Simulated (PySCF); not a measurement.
# MnF4 (-2): ligand-field states

Wanted: ligand-field states for MnF4 (-2).

Programs: PySCF 2.14.0, with routines of our own; each step states its level. All values are computed. Atoms count from 0.

## (1) The system as given

5 atoms, charge -2, states of the metal's open shell are computed; geometry from: model geometry, bond lengths from ionic radii.

## (2) Ligand-field states: state-averaged CASSCF in water

What the job is given:

```
{"job": {"kind": "lf", "basis": {"metal": "x2c-TZVPall", "ligand": "x2c-SVPall"}, "nevpt": true, "solvent": "water"}, "charge": -2, "metal": "Mn", "open_shell": "d5"}
Mn     0.000000     0.000000     0.000000
F      1.160474     1.160474     1.160474
F     -1.160474    -1.160474     1.160474
F     -1.160474     1.160474    -1.160474
F      1.160474    -1.160474    -1.160474
```

Method: state-averaged CASSCF of the metal d shell, SC-NEVPT2 on the averaged canonical orbitals, state-interaction spin-orbit coupling.

On the command line:

```bash
$ OMP_NUM_THREADS=1 python lf_run.py task.json out
```

This one command runs all jobs of the session in turn.

Output:

```text
basis functions 104, electrons 63, active (5e, 5o)
stage 1: DIIS on the effective Fock matrix, level shift 0.30
cycle   1  E = -1549.6750594792  dE = -1.550e+03  max|g| = 3.839e+00
cycle   2  E = -1552.5677035810  dE = -2.893e+00  max|g| = 2.078e+00
cycle   3  E = -1553.7263056788  dE = -1.159e+00  max|g| = 1.790e+00
cycle   4  E = -1555.2270899536  dE = -1.501e+00  max|g| = 1.606e-01
cycle   5  E = -1555.3284814544  dE = -1.014e-01  max|g| = 1.234e-01
cycle   6  E = -1555.3506754529  dE = -2.219e-02  max|g| = 5.833e-02
cycle   7  E = -1555.3565335632  dE = -5.858e-03  max|g| = 3.531e-02
cycle   8  E = -1555.3587487960  dE = -2.215e-03  max|g| = 1.274e-02
cycle   9  E = -1555.3592578753  dE = -5.091e-04  max|g| = 6.296e-03
cycle  10  E = -1555.3593686548  dE = -1.108e-04  max|g| = 2.390e-03
cycle  11  E = -1555.3593901344  dE = -2.148e-05  max|g| = 1.241e-03
cycle  12  E = -1555.3593943798  dE = -4.245e-06  max|g| = 7.131e-04
cycle  13  E = -1555.3593953999  dE = -1.020e-06  max|g| = 3.948e-04
cycle  14  E = -1555.3593957662  dE = -3.663e-07  max|g| = 2.408e-04
cycle  15  E = -1555.3593958559  dE = -8.969e-08  max|g| = 1.357e-04
cycle  16  E = -1555.3593958826  dE = -2.669e-08  max|g| = 7.338e-05
cycle  17  E = -1555.3593958883  dE = -5.751e-09  max|g| = 4.269e-05
cycle  18  E = -1555.3593958909  dE = -2.528e-09  max|g| = 2.296e-05
cycle  19  E = -1555.3593958914  dE = -5.825e-10  max|g| = 1.390e-05
cycle  20  E = -1555.3593958916  dE = -1.960e-10  max|g| = 6.054e-06
converged average energy = -1555.3593958916

 mult deg   label        CASSCF/cm-1   NEVPT2/cm-1
   6   1   6A1                 0.0           0.0
   4   3   4T1             28841.3       25445.3
   4   3   4T2             30067.1       27277.0
   4   1   4A1             30364.2       27748.9
   4   2   4E              30572.1       27895.7
   4   3   4T2             37235.7       32534.0
   4   3   4T1             36746.5       32921.1
   4   2   4E              38036.4       33511.0
   2   3   2T2             41132.2       36916.4
   2   1   2A2             42026.7       38328.2
   2   3   2T1             42285.7       38819.8
   2   3   2T2             42821.8       39477.0
   2   2   2E              43147.2       39971.4
   2   1   2A1             43342.7       40401.4
   2   3   2T2             46888.2       41212.6
   2   2   2E              48607.6       42475.5
   2   3   2T1             50022.3       44285.7
   4   3   4T1             51165.2       45083.3
   4   1   4A2             51215.4       45150.3
   2   1   2A2             50967.1       45566.9
   2   3   2T2             51365.8       45710.9
   4   3   4T2             51833.4       46015.6
   2   3   2T1             53026.4       47639.6
   2   2   2E              53703.0       48182.0
   2   1   2A1             54722.4       48701.8
   2   3   2T1             53970.1       48977.2
   2   3   2T2             55288.3       50025.6
   2   3   2T1             55889.3       50319.8
   2   2   2E              55913.5       50408.1
   2   3   2T2             56894.0       51796.9
   2   3   2T2             58905.5       52044.9
   2   3   2T1             59604.9       52678.5
   2   1   2A2             59752.7       53095.5
   2   1   2A1             65299.8       56683.1
   2   2   2E              72584.4       63354.7
   2   3   2T2             72981.4       63904.8
   2   2   2E              79979.9       70378.5
   2   3   2T1             80087.1       70622.5
   2   3   2T2             80271.1       70879.4
   2   1   2A1             80291.5       71017.1
   2   3   2T1             98013.9       84810.3
   2   3   2T2            105910.6       91746.6
   2   2   2E             105984.6       91953.4

spin-orbit levels / cm-1
      0.00  x6  6A1 1.00
  25420.49  x2  4T1 1.00
  25426.77  x4  4T1 1.00
  25449.74  x2  4T1 1.00
  25456.55  x4  4T1 1.00
  27244.27  x2  4T2 1.00
  27246.11  x4  4T2 1.00
  27295.74  x4  4T2 1.00
  27319.82  x2  4T2 1.00
  27747.14  x4  4A1 1.00
  27892.12  x2  4E 1.00
  27894.92  x4  4E 1.00
  27896.86  x2  4E 1.00
  32296.74  x4  4T2 0.72 4T1 0.27
  32332.01  x2  4T2 0.88 4T1 0.11
  32393.66  x4  4T2 0.72 4T1 0.26
  32544.31  x2  4T2 0.81 4T1 0.18
  32779.96  x2  4T1 0.69 4E 0.19 4T2 0.12
  32934.31  x4  4T1 0.64 4T2 0.22 4E 0.14
```

Wall time 8.1 s (1 thread of Intel Xeon Platinum 8488C, shared host); peak memory 0.27 GiB.

Key values:

| quantity | value |
| --- | --- |
| spin-orbit constant ζ | 305 cm⁻¹ |

Powder susceptibility:

| T (K) | χT (cm³ K/mol) | μ(eff) |
| --- | --- | --- |
| 2 | 4.386 | 5.92 |
| 5 | 4.386 | 5.92 |
| 10 | 4.386 | 5.92 |
| 20 | 4.386 | 5.92 |
| 30 | 4.386 | 5.92 |
| 50 | 4.386 | 5.92 |
| 75 | 4.386 | 5.92 |
| 100 | 4.386 | 5.92 |
| 150 | 4.386 | 5.92 |
| 200 | 4.386 | 5.92 |
| 250 | 4.386 | 5.92 |
| 300 | 4.386 | 5.92 |

Orbitals, density, ELF and potential are computed afterwards from the orbital file.

The spin density lies nearest to Mn0 95 %.

## (3) Ligand-field states: state-averaged CASSCF (bond length × 0.92) in water

What the job is given:

```
{"job": {"kind": "lf", "basis": {"metal": "x2c-TZVPall", "ligand": "x2c-SVPall"}, "nevpt": true, "solvent": "water", "reuse": true}, "charge": -2, "metal": "Mn", "open_shell": "d5"}
Mn     0.000000     0.000000     0.000000
F      1.067636     1.067636     1.067636
F     -1.067636    -1.067636     1.067636
F     -1.067636     1.067636    -1.067636
F      1.067636    -1.067636    -1.067636
```

Level: state-averaged CASSCF of the metal d shell, SC-NEVPT2 on the averaged canonical orbitals, state-interaction spin-orbit coupling.

Output:

```text
basis functions 104, electrons 63, active (5e, 5o)
start from the orbitals of the previous structure
stage 1: DIIS on the effective Fock matrix, level shift 0.30
cycle   1  E = -1554.1797081539  dE = -1.554e+03  max|g| = 1.950e+00
cycle   2  E = -1555.2796602837  dE = -1.100e+00  max|g| = 2.709e-01
cycle   3  E = -1555.3271876238  dE = -4.753e-02  max|g| = 6.310e-02
cycle   4  E = -1555.3318597055  dE = -4.672e-03  max|g| = 3.188e-02
cycle   5  E = -1555.3333137334  dE = -1.454e-03  max|g| = 1.721e-02
cycle   6  E = -1555.3336221881  dE = -3.085e-04  max|g| = 1.129e-02
cycle   7  E = -1555.3337318873  dE = -1.097e-04  max|g| = 6.824e-03
cycle   8  E = -1555.3337649610  dE = -3.307e-05  max|g| = 3.852e-03
cycle   9  E = -1555.3337741115  dE = -9.151e-06  max|g| = 2.126e-03
cycle  10  E = -1555.3337763197  dE = -2.208e-06  max|g| = 1.147e-03
cycle  11  E = -1555.3337770403  dE = -7.206e-07  max|g| = 5.946e-04
cycle  12  E = -1555.3337771967  dE = -1.564e-07  max|g| = 3.031e-04
cycle  13  E = -1555.3337772281  dE = -3.138e-08  max|g| = 1.555e-04
cycle  14  E = -1555.3337772366  dE = -8.471e-09  max|g| = 7.931e-05
cycle  15  E = -1555.3337772386  dE = -2.080e-09  max|g| = 3.918e-05
cycle  16  E = -1555.3337772392  dE = -5.764e-10  max|g| = 1.917e-05
cycle  17  E = -1555.3337772394  dE = -1.628e-10  max|g| = 9.260e-06
converged average energy = -1555.3337772394

 mult deg   label        CASSCF/cm-1   NEVPT2/cm-1
   6   1   6A1                 0.0           0.0
   4   3   4T1             27044.7       23348.1
   4   3   4T2             29119.9       26137.8
   4   1   4A1             29826.1       27158.8
   4   2   4E              30203.7       27407.2
   4   3   4T2             35909.8       31031.7
   4   2   4E              37555.2       32903.1
   2   3   2T2             38061.9       33040.9
   4   3   4T1             37450.6       33707.8
   2   1   2A2             39970.4       35772.7
   2   3   2T1             40518.0       36651.0
   2   3   2T2             41484.5       37698.4
   2   2   2E              42000.5       38380.0
   2   1   2A1             42636.6       39571.4
   2   3   2T2             45445.4       40189.9
   2   2   2E              47196.9       41137.3
   2   3   2T1             48787.2       42871.7
   4   3   4T1             50308.8       44061.0
   4   1   4A2             50571.1       44344.0
   2   3   2T2             50492.7       44687.2
   2   1   2A2             50885.4       45627.2
   4   3   4T2             51772.9       45950.1
   2   3   2T1             52022.2       46461.1
   2   1   2A1             53323.8       47005.2
   2   2   2E              53094.6       47204.0
   2   3   2T1             53563.8       48310.2
   2   3   2T2             55034.3       49504.2
   2   3   2T2             57148.9       50035.5
   2   2   2E              55769.1       50213.6
   2   3   2T1             55720.2       50262.2
   2   3   2T1             58931.0       51905.7
   2   1   2A2             59182.3       52472.9
   2   3   2T2             58865.5       54046.8
   2   1   2A1             63783.8       54953.1
   2   2   2E              71351.2       61910.8
   2   3   2T2             72173.8       62947.9
   2   2   2E              78555.6       68538.4
   2   3   2T1             78800.6       69050.4
   2   3   2T2             79238.5       69647.4
   2   1   2A1             79255.4       69853.9
   2   3   2T1             96196.6       82578.0
   2   3   2T2            104217.5       89640.4
   2   2   2E             104297.0       89903.6

spin-orbit levels / cm-1
      0.00  x6  6A1 1.00
  23321.68  x2  4T1 1.00
  23329.39  x4  4T1 1.00
  23350.47  x2  4T1 1.00
  23359.98  x4  4T1 1.00
  26091.23  x2  4T2 1.00
  26092.84  x4  4T2 1.00
  26164.83  x4  4T2 1.00
  26205.17  x2  4T2 1.00
  27156.77  x4  4A1 1.00
  27403.45  x2  4E 1.00
  27405.93  x4  4E 1.00
  27407.77  x2  4E 1.00
  30830.22  x2  4T2 0.99
  30929.56  x4  4T2 0.99
  31102.93  x4  4T2 0.98
  31140.32  x2  4T2 0.99
  32768.03  x2  4E 0.88 4T1 0.11
  32821.61  x4  4E 0.83 2T2 0.10 4T1 0.06
```

Run time: 5 s. Hardware: 1 thread of Intel Xeon Platinum 8488C, shared host; peak memory 0.27 GiB.

From this job:

| quantity | value |
| --- | --- |
| spin-orbit constant ζ | 299 cm⁻¹ |

Powder susceptibility:

| T (K) | χT (cm³ K/mol) | μ(eff) |
| --- | --- | --- |
| 2 | 4.386 | 5.92 |
| 20 | 4.386 | 5.92 |
| 100 | 4.386 | 5.92 |
| 300 | 4.386 | 5.92 |

## (4) Ligand-field states: state-averaged CASSCF (bond length × 0.96) in water

What the job is given:

```
{"job": {"kind": "lf", "basis": {"metal": "x2c-TZVPall", "ligand": "x2c-SVPall"}, "nevpt": true, "solvent": "water", "reuse": true}, "charge": -2, "metal": "Mn", "open_shell": "d5"}
Mn     0.000000     0.000000     0.000000
F      1.114055     1.114055     1.114055
F     -1.114055    -1.114055     1.114055
F     -1.114055     1.114055    -1.114055
F      1.114055    -1.114055    -1.114055
```

With the program's defaults for keys left out, this is: state-averaged CASSCF of the metal d shell, SC-NEVPT2 on the averaged canonical orbitals, state-interaction spin-orbit coupling.

Output:

```text
basis functions 104, electrons 63, active (5e, 5o)
start from the orbitals of the previous structure
stage 1: DIIS on the effective Fock matrix, level shift 0.30
cycle   1  E = -1555.0021208719  dE = -1.555e+03  max|g| = 1.268e+00
cycle   2  E = -1555.3401911388  dE = -3.381e-01  max|g| = 1.514e-01
cycle   3  E = -1555.3539092333  dE = -1.372e-02  max|g| = 3.530e-02
cycle   4  E = -1555.3552061074  dE = -1.297e-03  max|g| = 1.283e-02
cycle   5  E = -1555.3556104827  dE = -4.044e-04  max|g| = 8.730e-03
cycle   6  E = -1555.3556772713  dE = -6.679e-05  max|g| = 5.450e-03
cycle   7  E = -1555.3557185930  dE = -4.132e-05  max|g| = 3.606e-03
cycle   8  E = -1555.3557283609  dE = -9.768e-06  max|g| = 2.093e-03
cycle   9  E = -1555.3557311490  dE = -2.788e-06  max|g| = 1.175e-03
cycle  10  E = -1555.3557317507  dE = -6.017e-07  max|g| = 6.371e-04
cycle  11  E = -1555.3557319380  dE = -1.872e-07  max|g| = 3.311e-04
cycle  12  E = -1555.3557319853  dE = -4.734e-08  max|g| = 1.682e-04
cycle  13  E = -1555.3557319963  dE = -1.099e-08  max|g| = 8.651e-05
cycle  14  E = -1555.3557319988  dE = -2.538e-09  max|g| = 4.405e-05
cycle  15  E = -1555.3557319995  dE = -6.244e-10  max|g| = 2.179e-05
cycle  16  E = -1555.3557319996  dE = -1.780e-10  max|g| = 1.064e-05
cycle  17  E = -1555.3557319997  dE = -5.366e-11  max|g| = 5.141e-06
converged average energy = -1555.3557319997

 mult deg   label        CASSCF/cm-1   NEVPT2/cm-1
   6   1   6A1                 0.0           0.0
   4   3   4T1             28060.8       24515.3
   4   3   4T2             29667.0       26794.8
   4   1   4A1             30125.1       27486.6
   4   2   4E              30407.3       27678.8
   4   3   4T2             36667.9       31881.2
   4   2   4E              37819.4       33239.1
   4   3   4T1             37049.2       33282.1
   2   3   2T2             39833.2       35221.1
   2   1   2A2             41151.6       37216.9
   2   3   2T1             41531.4       37879.3
   2   3   2T2             42254.6       38717.8
   2   2   2E              42677.9       39326.4
   2   1   2A1             43031.1       40035.4
   2   3   2T2             46206.2       40739.4
   2   2   2E              47979.1       41859.0
   2   3   2T1             49510.1       43705.6
   4   3   4T1             50782.7       44623.5
   4   1   4A2             50922.3       44782.5
   2   3   2T2             51015.8       45301.9
   2   1   2A2             50914.2       45592.3
   4   3   4T2             51776.2       45958.0
   2   3   2T1             52566.4       47095.3
   2   2   2E              53430.9       47741.7
   2   1   2A1             54130.0       47983.1
   2   3   2T1             53800.7       48723.7
   2   3   2T2             55196.4       49832.6
   2   3   2T1             55784.9       50245.1
   2   2   2E              55834.1       50319.6
   2   3   2T2             57352.3       51607.5
   2   3   2T2             58483.4       52283.4
   2   3   2T1             59291.3       52318.5
   2   1   2A2             59487.0       52806.9
   2   1   2A1             64632.5       55913.1
   2   2   2E              72040.4       62714.6
   2   3   2T2             72611.7       63471.5
   2   2   2E              79351.4       69564.5
   2   3   2T1             79511.5       69915.5
   2   3   2T2             79793.7       70305.8
   2   1   2A1             79812.9       70476.6
   2   3   2T1             97210.3       83816.2
   2   3   2T2            105152.1       90795.6
   2   2   2E             105228.2       91030.1

spin-orbit levels / cm-1
      0.00  x6  6A1 1.00
  24489.20  x2  4T1 1.00
  24496.46  x4  4T1 1.00
  24519.13  x2  4T1 1.00
  24526.97  x4  4T1 1.00
  26755.73  x2  4T2 1.00
  26757.48  x4  4T2 1.00
  26817.56  x4  4T2 1.00
  26848.96  x2  4T2 1.00
  27484.73  x4  4A1 1.00
  27675.24  x2  4E 1.00
  27677.88  x4  4E 1.00
  27679.81  x2  4E 1.00
  31696.53  x2  4T2 0.99
  31760.54  x4  4T2 0.96 4T1 0.04
  31891.49  x4  4T2 0.94 4T1 0.06
  31964.51  x2  4T2 0.98
  32898.74  x2  4E 0.54 4T1 0.45
  33015.35  x4  4E 0.57 4T1 0.41
```

Run time: 5 s. Hardware: 1 thread of Intel Xeon Platinum 8488C, shared host; peak memory 0.27 GiB.

From this job:

| quantity | value |
| --- | --- |
| spin-orbit constant ζ | 302 cm⁻¹ |

Powder susceptibility:

| T (K) | χT (cm³ K/mol) | μ(eff) |
| --- | --- | --- |
| 2 | 4.386 | 5.92 |
| 20 | 4.386 | 5.92 |
| 100 | 4.386 | 5.92 |
| 300 | 4.386 | 5.92 |

(Continued in part 2 of 2.)
